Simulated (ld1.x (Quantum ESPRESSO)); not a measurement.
# A TM potential for Es, from input to tests

Task: generate the file, and judge it by its errors in other configurations, its logarithmic derivatives, its ghosts and its cutoff.

The numbers are computed with ld1.x (Quantum ESPRESSO) 7.5 (PBEsol, fully relativistic, spin-unpolarised reference atom).

## 1. Starting point

Typed settings, in words:

| Quantity | Value |
| --- | --- |
| element | einsteinium (Es, Z = 99) |
| type | norm-conserving Troullier–Martins (Kleinman–Bylander form) |
| frozen core | [Rn] 5f10 |
| valence charge | 3 |
| reference configuration | 6d1 7s0 7p0 (charge +2) |
| partial waves | 7s (bound, empty): rc 2.15 bohr; 7p (bound, empty): rc 3.80 bohr; 6d (bound): rc 2.35 bohr |
| local potential | the d channel |
| core correction | Bessel-smoothed model core inside 1.90 bohr |

The nodes and maxima of the atom's own shells, from an earlier all-electron run, set the scale for the radii.

All-electron outer shells of the reference configuration (PBEsol, scalar-relativistic, ld1.x):

| shell | level (eV) | outermost node (bohr) | outermost maximum (bohr) |
| --- | --- | --- | --- |
| 5f | -23.43 | 0.38 | 0.84 |
| 7s | -16.48 | 1.50 | 2.84 |
| 6d | -14.55 | 0.92 | 2.05 |
| 7p | -10.59 | 1.91 | 3.78 |
| 6f | -4.29 | 1.56 | 5.78 |

## 2. Generating the potential

Es.in reads:

```
 &input
   title='Es', zed=99., rel=2, dft='PBESOL', iswitch=3,
   config='[Rn] 5f10 6d1 7s0 7p0', rel_dist='average',
   nld=5, rlderiv=4.10, eminld=-3.0, emaxld=5.0, deld=0.02
 /
 &inputp
   pseudotype=2, tm=.true., lloc=2,
   nlcc=.true., new_core_ps=.true., rcore=1.90,
   file_pseudopw='Es.UPF', file_wfcaegen='ae.wfc', file_wfcncgen='nc.wfc', file_beta='beta', file_chi='chi'
 /
3
7S  1  0   0.00   0.00  2.15  2.15  0.0
7P  2  1   0.00   0.00  3.80  3.80  0.0
6D  3  2   1.00   0.00  2.35  2.35  0.0
 &test
   configts(1)='6d1 7s0 7p0'
 /
```

The run is started by

```sh
ld1.x < Es.in > Es.out
```

The output, Es.out (without the banner and most projector matrices):

```text
     Program LD1 v.7.5
     --------------------------- All-electron run ----------------------------

     Es
     dirac relativistic calculation

     atomic number is 99.00
     dft =PBESOL   lsd =0 sic =0 latt =0  beta=0.20 tr2=1.0E-14
     Exchange-correlation= PBESOL
                           (   1   4  10   8   0   0   0)
     mesh =1297 r(mesh) =  99.97100 a.u. xmin = -7.00 dx = 0.01250
     1 Ry =  13.60569312 eV, c = 137.03599908

     n l j   nl                  e(Ry)          e(Ha)          e(eV)
     Spin orbit split results
     1 0 0.5 1S 1( 2.00)    -10212.5157     -5106.2579   -138948.3547
     2 0 0.5 2S 1( 2.00)     -1963.5092      -981.7546    -26714.9039
     2 1 0.5 2P 1( 2.00)     -1896.7491      -948.3745    -25806.5860
     2 1 1.5 2P 1( 4.00)     -1488.4780      -744.2390    -20251.7755
     3 0 0.5 3S 1( 2.00)      -507.9306      -253.9653     -6910.7484
     3 1 0.5 3P 1( 2.00)      -477.7808      -238.8904     -6500.5387
     3 1 1.5 3P 1( 4.00)      -381.8938      -190.9469     -5195.9302
     4 0 0.5 4S 1( 2.00)      -135.7444       -67.8722     -1846.8972
     4 1 0.5 4P 1( 2.00)      -121.9162       -60.9581     -1658.7542
     4 1 1.5 4P 1( 4.00)       -95.9970       -47.9985     -1306.1057
     3 2 1.5 3D 1( 4.00)      -335.9607      -167.9803     -4570.9781
     3 2 2.5 3D 1( 6.00)      -317.4247      -158.7123     -4318.7824
     5 0 0.5 5S 1( 2.00)       -32.1488       -16.0744      -437.4069
     5 1 0.5 5P 1( 2.00)       -26.4977       -13.2488      -360.5195
     5 1 1.5 5P 1( 4.00)       -19.8248        -9.9124      -269.7295
     4 2 1.5 4D 1( 4.00)       -74.5699       -37.2849     -1014.5749
     4 2 2.5 4D 1( 6.00)       -69.9514       -34.9757      -951.7367
     6 0 0.5 6S 1( 2.00)        -5.6049        -2.8025       -76.2588
     5 2 1.5 5D 1( 4.00)       -11.6542        -5.8271      -158.5629
     5 2 2.5 5D 1( 6.00)       -10.6640        -5.3320      -145.0917
     4 3 2.5 4F 1( 6.00)       -41.7095       -20.8548      -567.4873
     4 3 3.5 4F 1( 8.00)       -40.4349       -20.2174      -550.1446
     6 1 0.5 6P 1( 2.00)        -3.9145        -1.9572       -53.2594
     6 1 1.5 6P 1( 4.00)        -2.8453        -1.4226       -38.7121
     5 3 2.5 5F 1( 4.29)        -1.7815        -0.8907       -24.2381
     5 3 3.5 5F 1( 5.71)        -1.6423        -0.8211       -22.3446
     6 2 1.5 6D 1( 0.40)        -1.1106        -0.5553       -15.1106
     6 2 2.5 6D 1( 0.60)        -1.0431        -0.5216       -14.1923
     7 0 0.5 7S 1( 0.00)        -1.2108        -0.6054       -16.4733
     7 1 0.5 7P 1( 0.00)        -0.8790        -0.4395       -11.9591
     7 1 1.5 7P 1( 0.00)        -0.7495        -0.3748       -10.1979
     Averaged results
     1 0     1S 1( 2.00)    -10212.5157     -5106.2579   -138948.3547
     2 0     2S 1( 2.00)     -1963.5092      -981.7546    -26714.9039
     2 1     2P 1( 6.00)     -1624.5684      -812.2842    -22103.3790
     3 0     3S 1( 2.00)      -507.9306      -253.9653     -6910.7484
     3 1     3P 1( 6.00)      -413.8561      -206.9281     -5630.7997
     4 0     4S 1( 2.00)      -135.7444       -67.8722     -1846.8972
     4 1     4P 1( 6.00)      -104.6367       -52.3184     -1423.6552
     3 2     3D 1(10.00)      -324.8391      -162.4195     -4419.6607
     5 0     5S 1( 2.00)       -32.1488       -16.0744      -437.4069
     5 1     5P 1( 6.00)       -22.0491       -11.0245      -299.9928
     4 2     4D 1(10.00)       -71.7988       -35.8994      -976.8720
     6 0     6S 1( 2.00)        -5.6049        -2.8025       -76.2588
     5 2     5D 1(10.00)       -11.0601        -5.5300      -150.4802
     4 3     4F 1(14.00)       -40.9812       -20.4906      -557.5772
     6 1     6P 1( 6.00)        -3.2017        -1.6008       -43.5612
     5 3     5F 1(10.00)        -1.7019        -0.8510       -23.1561
     6 2     6D 1( 1.00)        -1.0701        -0.5351       -14.5597
     7 0     7S 1( 0.00)        -1.2108        -0.6054       -16.4733
     7 1     7P 1( 0.00)        -0.7927        -0.3963       -10.7850

     final scf error:  9.2E-15 reached in  32 iterations

     Etot =  -67996.156974 Ry,  -33998.078487 Ha, -925134.845334 eV

     Ekin =   87504.262581 Ry,   43752.131290 Ha, 1190556.143627 eV
     Encl = -179363.276883 Ry,  -89681.638441 Ha,-2440361.702800 eV
     Eh   =   24946.654984 Ry,   12473.327492 Ha,  339416.532161 eV
     Exc  =   -1083.797656 Ry,    -541.898828 Ha,  -14745.818321 eV

     normalization and overlap integrals

     s(1S/1S) =  1.000000  <r> =   0.0122  <r2> =    0.0002  r(max) =   0.0070
     s(2S/2S) =  1.000000  <r> =   0.0502  <r2> =    0.0031  r(max) =   0.0431
     s(2P/2P) =  1.000000  <r> =   0.0402  <r2> =    0.0021  r(max) =   0.0307
     s(2P/2P) =  1.000000  <r> =   0.0515  <r2> =    0.0032  r(max) =   0.0400
     s(3S/3S) =  1.000000  <r> =   0.1313  <r2> =    0.0199  r(max) =   0.1231
     s(3P/3P) =  1.000000  <r> =   0.1229  <r2> =    0.0178  r(max) =   0.1127
     s(3P/3P) =  1.000000  <r> =   0.1430  <r2> =    0.0238  r(max) =   0.1326
     s(4S/4S) =  1.000000  <r> =   0.2836  <r2> =    0.0910  r(max) =   0.2705
     s(4P/4P) =  1.000000  <r> =   0.2808  <r2> =    0.0900  r(max) =   0.2671
     s(4P/4P) =  1.000000  <r> =   0.3194  <r2> =    0.1159  r(max) =   0.3027
     s(3D/3D) =  1.000000  <r> =   0.1227  <r2> =    0.0177  r(max) =   0.1020
     s(3D/3D) =  1.000000  <r> =   0.1285  <r2> =    0.0193  r(max) =   0.1059
     s(5S/5S) =  1.000000  <r> =   0.5776  <r2> =    0.3733  r(max) =   0.5515
     s(5P/5P) =  1.000000  <r> =   0.5959  <r2> =    0.3990  r(max) =   0.5655
     s(5P/5P) =  1.000000  <r> =   0.6770  <r2> =    0.5146  r(max) =   0.6407
     s(4D/4D) =  1.000000  <r> =   0.3133  <r2> =    0.1131  r(max) =   0.2915
     s(4D/4D) =  1.000000  <r> =   0.3244  <r2> =    0.1210  r(max) =   0.3027
     s(6S/6S) =  1.000000  <r> =   1.2667  <r2> =    1.7932  r(max) =   1.1530
     s(5D/5D) =  1.000000  <r> =   0.7413  <r2> =    0.6242  r(max) =   0.6821
     s(5D/5D) =  1.000000  <r> =   0.7690  <r2> =    0.6717  r(max) =   0.6993
     s(4F/4F) =  1.000000  <r> =   0.3076  <r2> =    0.1101  r(max) =   0.2509
     s(4F/4F) =  1.000000  <r> =   0.3129  <r2> =    0.1138  r(max) =   0.2573
     s(6P/6P) =  1.000000  <r> =   1.4068  <r2> =    2.2257  r(max) =   1.2584
     s(6P/6P) =  1.000000  <r> =   1.6647  <r2> =    3.1195  r(max) =   1.4621
     s(5F/5F) =  1.000000  <r> =   1.0883  <r2> =    1.4413  r(max) =   0.8331
     s(5F/5F) =  1.000000  <r> =   1.1232  <r2> =    1.5424  r(max) =   0.8542
     s(6D/6D) =  1.000000  <r> =   2.4528  <r2> =    6.9533  r(max) =   1.9736
     s(6D/6D) =  1.000000  <r> =   2.5834  <r2> =    7.7084  r(max) =   2.1009
     s(7S/7S) =  1.000000  <r> =   3.1768  <r2> =   11.2604  r(max) =   2.8360
     s(7P/7P) =  1.000000  <r> =   3.7928  <r2> =   16.0798  r(max) =   3.3783
     s(7P/7P) =  1.000000  <r> =   4.3537  <r2> =   21.1238  r(max) =   3.9251

     ------------------------ End of All-electron run ------------------------

     --------------------- Generating NC pseudopotential ---------------------

      Generating local pot.: lloc=2, j= 1.50, matching radius rcloc =   2.3500

      Generating local pot.: lloc=2, j= 2.50, matching radius rcloc =   2.3500

      Computing core charge for nlcc:

       r > 1.90 : true rho core
      Core charge pseudized with two Bessel functions
      Integrated core pseudo-charge :  20.10

     Fully relativistic calculation: |psi|^2

     Wfc 7S LC norm =  0.99993668 SC norm =  0.00006255 missing  0.00000077

     Wfc 7P LC norm =  0.99995563 SC norm =  0.00004410 missing  0.00000027

     Wfc 7P LC norm =  0.99996489 SC norm =  0.00003263 missing  0.00000248

      Wfc   7S  rcut= 2.127  Using Troullier-Martins method

      Wfc   7P  rcut= 3.781  Using Troullier-Martins method

      Wfc   7P  rcut= 3.781  Using Troullier-Martins method

     ------------------- End of pseudopotential generation -------------------

     [... the all-electron block is printed once more ...]


     Computing logarithmic derivative in   4.10067
     Computing logarithmic derivative in   4.10067
     Computing the partial wave expansion
     R is outside the sphere for l=    0 j= 0.50
     R is outside the sphere for l=    1 j= 0.50
     R is outside the sphere for l=    1 j= 1.50
       no projector for channel:   2
       no projector for channel:   2

     ---------------------- Testing the pseudopotential ----------------------

     Es
     dirac relativistic calculation

     atomic number is 99.00   valence charge is  3.00
     dft =PBESOL   lsd =0 sic =0 latt =0  beta=0.20 tr2=1.0E-14
     mesh =1297 r(mesh) =  99.97100 xmin = -7.00 dx = 0.01250

     n l  j  nl             e AE (Ry)       e PS (Ry)    De AE-PS (Ry)
     3 2 1.5 6D   1( 0.40)       -1.11061       -1.06842       -0.04219  !
     3 2 2.5 6D   1( 0.60)       -1.04312       -1.06842        0.02531  !
     1 0 0.5 7S   1( 0.00)       -1.21077       -1.21076       -0.00000
     2 1 0.5 7P   1( 0.00)       -0.87898       -0.87898       -0.00000
     2 1 1.5 7P   1( 0.00)       -0.74953       -0.74953        0.00000

     eps = 7.9E-15  iter =  5

     Etot =  -67996.156974 Ry,  -33998.078487 Ha, -925134.845334 eV
     Etotps =   -31.426293 Ry,     -15.713147 Ha,    -427.576505 eV

     Ekin =       1.867515 Ry,       0.933757 Ha,      25.408831 eV
     Encl =      -2.819865 Ry,      -1.409933 Ha,     -38.366224 eV
     Ehrt =       0.356696 Ry,       0.178348 Ha,       4.853096 eV
     Ecxc =     -30.830639 Ry,     -15.415319 Ha,    -419.472208 eV
     (Ecc =     -30.021662 Ry,     -15.010831 Ha,    -408.465516 eV)

     ---------------------- End of pseudopotential test ----------------------
```

It took 3.9 s on 1 thread, shared host. (Generation and the later configuration tests together.)

(Continued in part 2 of 2.)
